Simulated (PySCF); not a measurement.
# CH5ClSSi: core binding energies at several levels of theory, part 4 of 4

PySCF 2.14.0. Atoms count from 0. The steps go on from the part before.

### Step 10. Core holes by ΔSCF: SCAN, non-relativistic

What the job is given:

```
{"job": {"kind": "xps", "x2c": false}, "charge": 0, "multiplicity": 1}
C     -1.476832     0.172529    -0.287227
S     -0.064887     0.988790    -1.104824
Si     1.489795     0.103746     0.051003
Cl     3.272841     0.852527    -0.663202
H     -1.443691    -0.918814    -0.414640
H     -1.527881     0.423845     0.782141
H     -2.381974     0.553771    -0.778431
H      1.498071    -1.380629    -0.091494
H      1.360130     0.454327     1.494893
```

Level: delta-SCF UKS SCAN, pcX-2 on the ionised atom, pcseg-1 elsewhere, non-relativistic.

The log of the run:

```text
ground state, core basis on atom 0 (C), 124 functions
  cycle   1  E = -1189.03651143  |g| = 3.39e-01
  cycle   2  E = -1189.01057552  |g| = 4.43e-01
  cycle   3  E = -1189.07002211  |g| = 5.72e-02
  cycle   4  E = -1189.07103095  |g| = 1.99e-02
  cycle   5  E = -1189.07115734  |g| = 5.62e-03
  cycle   6  E = -1189.07116713  |g| = 2.03e-03
  cycle   7  E = -1189.07117069  |g| = 4.42e-04
  E(ground) = -1189.12284180 Eh
hole in C 1s of atom 0
  cycle   1  E = -1177.78032390  |g| = 1.50e+00
  cycle   2  E = -1176.18126457  |g| = 2.18e+00
  cycle   3  E = -1178.18940974  |g| = 4.91e-01
  cycle   4  E = -1178.30569453  |g| = 2.61e-01
  cycle   5  E = -1178.34847490  |g| = 7.76e-02
  cycle   6  E = -1178.35118168  |g| = 2.27e-02
  cycle   7  E = -1178.35152123  |g| = 6.56e-03
  cycle   8  E = -1178.35155203  |g| = 2.54e-03
  cycle   9  E = -1178.35155966  |g| = 1.41e-03
  cycle  10  E = -1178.35156070  |g| = 4.79e-04
  E(ion) = -1178.40321291 Eh   <S^2> = 0.7732   hole on atom = 1.000   binding energy = 291.696 eV
ground state, core basis on atom 1 (S), 135 functions
  cycle   1  E = -1189.10051219  |g| = 5.05e-02
  cycle   2  E = -1189.10005670  |g| = 5.96e-02
  cycle   3  E = -1189.10087387  |g| = 9.51e-03
  cycle   4  E = -1189.10089829  |g| = 3.13e-03
  cycle   5  E = -1189.10090040  |g| = 1.10e-03
  cycle   6  E = -1189.10090231  |g| = 1.36e-04
  E(ground) = -1189.14000374 Eh
hole in S 1s of atom 1
  cycle   1  E = -1097.15363448  |g| = 5.03e+00
  cycle   2  E = -1095.38752959  |g| = 2.62e+00
  cycle   3  E = -1089.38861665  |g| = 2.89e+00
  cycle   4  E = -1098.23677284  |g| = 4.31e-01
  cycle   5  E = -1098.21982808  |g| = 4.74e-01
  cycle   6  E = -1098.36313289  |g| = 4.56e-02
  cycle   7  E = -1098.36440134  |g| = 1.30e-02
  cycle   8  E = -1098.36447994  |g| = 4.72e-03
  cycle   9  E = -1098.36449412  |g| = 7.14e-04
  cycle  10  E = -1098.36449461  |g| = 3.20e-04
  E(ion) = -1098.39380687 Eh   <S^2> = 0.7515   hole on atom = 1.000   binding energy = 2469.330 eV
hole in S 2p of atom 1
  cycle   1  E = -1182.41979716  |g| = 1.52e+00
  cycle   2  E = -1182.27338608  |g| = 1.31e+00
  cycle   3  E = -1182.80492674  |g| = 3.11e-01
  cycle   4  E = -1182.85614009  |g| = 1.17e-01
  cycle   5  E = -1182.86224333  |g| = 5.53e-02
  cycle   6  E = -1182.86388404  |g| = 1.14e-02
  cycle   7  E = -1182.86394620  |g| = 4.40e-03
  cycle   8  E = -1182.86395731  |g| = 1.24e-03
  cycle   9  E = -1182.86395921  |g| = 8.84e-04
  cycle  10  E = -1182.86395986  |g| = 3.34e-04
  E(ion) = -1182.90968637 Eh   <S^2> = 0.7534   hole on atom = 1.001   binding energy = 169.536 eV
  2p3/2 = 169.302 eV   2p1/2 = 170.533 eV
ground state, core basis on atom 2 (Si), 135 functions
  cycle   1  E = -1189.11064842  |g| = 3.13e-02
  cycle   2  E = -1189.11051430  |g| = 3.20e-02
  cycle   3  E = -1189.11078359  |g| = 8.81e-03
  cycle   4  E = -1189.11080456  |g| = 2.69e-03
  cycle   5  E = -1189.11080202  |g| = 4.68e-04
  E(ground) = -1189.12248637 Eh
hole in Si 1s of atom 2
  cycle   1  E = -1120.29276351  |g| = 4.32e+00
  cycle   2  E = -1119.75613102  |g| = 2.42e+00
  cycle   3  E = -1120.33877944  |g| = 1.18e+00
  cycle   4  E = -1121.24440679  |g| = 4.07e-01
  cycle   5  E = -1121.34723020  |g| = 7.79e-02
  cycle   6  E = -1121.34961448  |g| = 3.95e-02
  cycle   7  E = -1121.35063046  |g| = 1.35e-02
  cycle   8  E = -1121.35074353  |g| = 3.41e-03
  cycle   9  E = -1121.35075288  |g| = 1.30e-03
  cycle  10  E = -1121.35075599  |g| = 4.54e-04
  E(ion) = -1121.36808022 Eh   <S^2> = 0.7527   hole on atom = 1.000   binding energy = 1843.691 eV
hole in Si 2p of atom 2
  cycle   1  E = -1184.78579393  |g| = 1.23e+00
  cycle   2  E = -1184.19724946  |g| = 1.45e+00
  cycle   3  E = -1184.95834340  |g| = 4.78e-01
  cycle   4  E = -1185.10638091  |g| = 1.23e-01
  cycle   5  E = -1185.11520619  |g| = 3.85e-02
  cycle   6  E = -1185.11605521  |g| = 1.47e-02
  cycle   7  E = -1185.11619354  |g| = 3.82e-03
  cycle   8  E = -1185.11620170  |g| = 9.55e-04
  cycle   9  E = -1185.11620275  |g| = 3.78e-04
  E(ion) = -1185.13749924 Eh   <S^2> = 0.7520   hole on atom = 1.003   binding energy = 108.437 eV
  2p3/2 = 108.170 eV   2p1/2 = 108.791 eV
ground state, core basis on atom 3 (Cl), 135 functions
  cycle   1  E = -1189.09510285  |g| = 4.26e-02
  cycle   2  E = -1189.09499203  |g| = 3.81e-02
  cycle   3  E = -1189.09530700  |g| = 1.07e-02
  cycle   4  E = -1189.09533775  |g| = 3.09e-03
  cycle   5  E = -1189.09533851  |g| = 5.46e-04
  cycle   6  E = -1189.09534011  |g| = 1.43e-04
  E(ground) = -1189.12941301 Eh
hole in Cl 1s of atom 3
  cycle   1  E = -1084.27271367  |g| = 5.42e+00
  cycle   2  E = -1083.55326186  |g| = 2.40e+00
  cycle   3  E = -1080.10288147  |g| = 2.40e+00
  cycle   4  E = -1085.43936180  |g| = 3.32e-01
  cycle   5  E = -1085.43987103  |g| = 3.31e-01
  cycle   6  E = -1085.49901315  |g| = 5.76e-02
  cycle   7  E = -1085.50078086  |g| = 2.34e-02
  cycle   8  E = -1085.50110298  |g| = 5.58e-03
  cycle   9  E = -1085.50111633  |g| = 2.58e-03
  cycle  10  E = -1085.50111974  |g| = 7.28e-04
  cycle  11  E = -1085.50111864  |g| = 9.45e-05
  E(ion) = -1085.54542370 Eh   <S^2> = 0.7522   hole on atom = 1.000   binding energy = 2818.664 eV
hole in Cl 2p of atom 3
  cycle   1  E = -1181.02826671  |g| = 1.70e+00
  cycle   2  E = -1179.80649727  |g| = 1.63e+00
  cycle   3  E = -1181.12557872  |g| = 6.91e-01
  cycle   4  E = -1181.47646885  |g| = 1.32e-01
  cycle   5  E = -1181.48388152  |g| = 8.10e-02
  cycle   6  E = -1181.48768747  |g| = 1.84e-02
  cycle   7  E = -1181.48791831  |g| = 6.78e-03
  cycle   8  E = -1181.48794641  |g| = 1.40e-03
  cycle   9  E = -1181.48794573  |g| = 7.05e-04
  cycle  10  E = -1181.48794643  |g| = 1.92e-04
  E(ion) = -1181.53307747 Eh   <S^2> = 0.7518   hole on atom = 1.001   binding energy = 206.707 eV
  2p3/2 = 206.118 eV   2p1/2 = 207.744 eV
```

Run time: 24 s. Hardware: 1 thread of Arm Neoverse V2, shared host; peak memory 0.53 GiB.

Binding energies by hole, beside the orbital energy of the ground state; the difference holds orbital relaxation and, for a density functional, its self-interaction error:

| hole | stands for | environment | ΔSCF (eV; 2p as the shell's mean) | −ε (eV) | ⟨S²⟩ |
| --- | --- | --- | --- | --- | --- |
| C1s on C0 | C0 | methyl carbon bonded to S | 291.70 | 274.9 | 0.773 |
| S1s on S1 | S1 | sulfur bonded to C, Si | 2469.33 | 2407.6 | 0.752 |
| S2p on S1 | S1 | sulfur bonded to C, Si | 169.71 | 158.2 | 0.753 |
| Si1s on Si2 | Si2 | silicon bonded to Cl, S, 2 H | 1843.69 | 1790.8 | 0.753 |
| Si2p on Si2 | Si2 | silicon bonded to Cl, S, 2 H | 108.38 | 97.7 | 0.752 |
| Cl1s on Cl3 | Cl3 | chlorine bonded to Si | 2818.66 | 2753.7 | 0.752 |
| Cl2p on Cl3 | Cl3 | chlorine bonded to Si | 206.66 | 193.5 | 0.752 |

With the spin-orbit splitting: S1 2p3/2 169.30, 2p1/2 170.53 eV; Si2 2p3/2 108.17, 2p1/2 108.79 eV; Cl3 2p3/2 206.12, 2p1/2 207.74 eV. The table gives each 2p level as the mean over the whole 2p shell (two parts 2p3/2, one part 2p1/2), which differs a little from the single hole in the log.

### Step 11. What came out

This closing draws on all 4 parts.

```
                                           quantity                  value
                                        point group                     Cs
               rotational constants (main isotopes)  10.34, 1.56, 1.39 GHz
                   C1s binding energies, SCAN/pcX-2           C0 291.79 eV
                   S1s binding energies, SCAN/pcX-2          S1 2477.05 eV
                   S2p binding energies, SCAN/pcX-2           S1 169.68 eV
                  Si1s binding energies, SCAN/pcX-2         Si2 1848.03 eV
                  Si2p binding energies, SCAN/pcX-2          Si2 108.33 eV
                  Cl1s binding energies, SCAN/pcX-2         Cl3 2828.70 eV
                  Cl2p binding energies, SCAN/pcX-2          Cl3 206.66 eV
                  C1s binding energies, B3LYP/pcX-2           C0 291.81 eV
                  S1s binding energies, B3LYP/pcX-2          S1 2474.91 eV
                  S2p binding energies, B3LYP/pcX-2           S1 169.35 eV
                 Si1s binding energies, B3LYP/pcX-2         Si2 1846.63 eV
                 Si2p binding energies, B3LYP/pcX-2          Si2 108.24 eV
                 Cl1s binding energies, B3LYP/pcX-2         Cl3 2826.25 eV
                 Cl2p binding energies, B3LYP/pcX-2          Cl3 206.23 eV
                   C1s binding energies, PBE0/pcX-2           C0 291.31 eV
                   S1s binding energies, PBE0/pcX-2          S1 2474.33 eV
                   S2p binding energies, PBE0/pcX-2           S1 169.20 eV
                  Si1s binding energies, PBE0/pcX-2         Si2 1845.82 eV
                  Si2p binding energies, PBE0/pcX-2          Si2 107.94 eV
                  Cl1s binding energies, PBE0/pcX-2         Cl3 2825.65 eV
                  Cl2p binding energies, PBE0/pcX-2          Cl3 206.06 eV
                    C1s binding energies, PBE/pcX-2           C0 290.89 eV
                    S1s binding energies, PBE/pcX-2          S1 2472.96 eV
                    S2p binding energies, PBE/pcX-2           S1 168.80 eV
                   Si1s binding energies, PBE/pcX-2         Si2 1844.56 eV
                   Si2p binding energies, PBE/pcX-2          Si2 107.51 eV
                   Cl1s binding energies, PBE/pcX-2         Cl3 2824.17 eV
                   Cl2p binding energies, PBE/pcX-2          Cl3 205.60 eV
                     C1s binding energies, HF/pcX-2           C0 291.67 eV
                     S1s binding energies, HF/pcX-2          S1 2477.89 eV
                     S2p binding energies, HF/pcX-2           S1 169.04 eV
                    Si1s binding energies, HF/pcX-2         Si2 1849.11 eV
                    Si2p binding energies, HF/pcX-2          Si2 107.94 eV
                    Cl1s binding energies, HF/pcX-2         Cl3 2829.71 eV
                    Cl2p binding energies, HF/pcX-2          Cl3 206.15 eV
                   C1s binding energies, SCAN/pcX-1           C0 291.79 eV
                   S1s binding energies, SCAN/pcX-1          S1 2477.09 eV
                   S2p binding energies, SCAN/pcX-1           S1 169.82 eV
                  Si1s binding energies, SCAN/pcX-1         Si2 1848.13 eV
                  Si2p binding energies, SCAN/pcX-1          Si2 108.54 eV
                  Cl1s binding energies, SCAN/pcX-1         Cl3 2828.73 eV
                  Cl2p binding energies, SCAN/pcX-1          Cl3 206.77 eV
               C1s binding energies, SCAN/def2-TZVP           C0 292.19 eV
               S1s binding energies, SCAN/def2-TZVP          S1 2481.21 eV
               S2p binding energies, SCAN/def2-TZVP           S1 170.14 eV
              Si1s binding energies, SCAN/def2-TZVP         Si2 1851.85 eV
              Si2p binding energies, SCAN/def2-TZVP          Si2 108.52 eV
              Cl1s binding energies, SCAN/def2-TZVP         Cl3 2832.87 eV
              Cl2p binding energies, SCAN/def2-TZVP          Cl3 207.23 eV
 C1s binding energies, SCAN/pcX-2, non-relativistic           C0 291.70 eV
 S1s binding energies, SCAN/pcX-2, non-relativistic          S1 2469.33 eV
 S2p binding energies, SCAN/pcX-2, non-relativistic           S1 169.71 eV
Si1s binding energies, SCAN/pcX-2, non-relativistic         Si2 1843.69 eV
Si2p binding energies, SCAN/pcX-2, non-relativistic          Si2 108.38 eV
Cl1s binding energies, SCAN/pcX-2, non-relativistic         Cl3 2818.66 eV
Cl2p binding energies, SCAN/pcX-2, non-relativistic          Cl3 206.66 eV
```

Relaxing lowered the energy by 0.061 eV in 3 steps; the close pair that moved most is Si2–H7, from 1.449 to 1.491 Å. No frequency check was run at this level, so the end point may be a saddle.
